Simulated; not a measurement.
A log of run times: single point runs on H100 cards

The runs below are of the program on a node with eight NVIDIA H100 80GB cards and 96 AMD EPYC 7R13 cores, one at a time and with no other job on the machine; times are wall-clock times from launch to exit. Times and memory are rounded to two significant figures, and ratios are formed from the unrounded values. A row is a single run, so small differences between rows aren't established. System services beside the runs took up to 2 cores (rounded up). Runs with a thread on every core shared the cores with them. Precision is the program's default, which can work at lower precision in parts of a run. Card memory is the largest of readings taken every 0.4 s, so short peaks can be missed, and it isn't given for runs under about 3 s. It shows what a run took, which needn't be the least that it can run in: the program holds more work at once where threads and free memory allow. The program fits or factors the two-electron integrals of a Gaussian basis by default. It has two schemes, and a run can build a set of factors by either or by both: the log gives each set's size, with a bound on the integrals' error for one scheme and none for the other.

| system | level | atoms | basis functions | integral factors | basis | typed settings | flags | threads | cards used | SCF iterations | wall time | stage clocks | outside them | CPU time | host memory (GiB) | fullest card (GiB) |
| --- | --- | --- | --- | --- | --- | --- | --- | --- | --- | --- | --- | --- | --- | --- | --- | --- |
| CH4 (alkane series) | PBE0 | 5 | 34 | 390 (no error bound) | def2-svp |  | --backend cuda --devices 1 | 96 | 1 | 12 | 1.3 s | 0.36 s | 0.94 s | 5.7 s | 0.77 |  |
| C7H8, SMILES c1ccccc1C | HF | 15 | 138 | 2172 (no error bound) | cc-pvdz |  | --backend cuda --devices 1 | 96 | 1 | 12 | 1.8 s | 0.59 s | 1.2 s | 16 s | 0.82 |  |
| C8H18 (alkane series) | PBE0 | 26 | 202 | 2308 (no error bound) | def2-svp |  | --backend cuda --devices 1 | 96 | 1 | 18 | 1.9 s | 0.80 s | 1.1 s | 33 s | 0.84 |  |
| H22Si10 (silane series) | PBE | 32 | 502 | 3488 (no error bound) | def2-tzvp |  | --backend cuda --devices 1 | 96 | 1 | 18 | 2.7 s | 1.5 s | 1.2 s | 54 s | 1.1 |  |
| C36O72 (carbon dioxide cluster) | r2SCAN | 108 | 1512 | 16200 (no error bound) | cc-pvdz |  | --backend cuda --devices 1 | 96 | 1 | 22 | 11 s | 10 s | 1.4 s | 3.8 min | 5.0 | 48 |
| B13H16N13 (borazene series) | HF with gradient | 42 | 1564 | 8044 (no error bound) | aug-cc-pvtz | forces | --backend cuda --devices 1 | 96 | 1 | 17 | 14 s | 12 s | 1.4 s | 3.0 min | 3.9 | 22 |

The stage clocks are the program's own; these runs have one, the mean-field stage. The mean-field stage is one clock over all work up to the reference state: integrals, SCF, the wait for a card to open. It also holds the gradient, which the log begins ahead of the stage's close and which has no clock of its own, so its share isn't known. Outside lie the rest of start-up and exit.

SCF iterations count the mean-field evaluations that the program logged over all starts and steps, those after a first convergence included. Functionals ending in -V hold the non-local VV10 term, a sum over pairs of grid points whose cost follows the grid and not the basis.

The rows are different systems and settings, so they are no series in one variable.

How long does this run take? system: C8H18 (alkane series); level: wB97M-V with gradient; atoms: 26; basis functions: 346; integral factors: 3036 (no error bound) and 1481 (error up to 1.3e-6 eV); basis: aug-cc-pvdz; typed settings: forces; flags: --backend cuda --devices 1; threads: 96; cards used: 1.

4.0 s, in 18 SCF iterations, with 95 s of CPU time and 1.2 GiB of host memory, and 4.5 GiB on the fullest card. Of the wall time 2.8 s is on the stage clocks and 1.2 s outside. The gradient lies inside the mean-field stage and has no clock of its own. The mean-field stage holds the wait for the card to open, which has no clock of its own, so a stage this short says little about the card's speed.
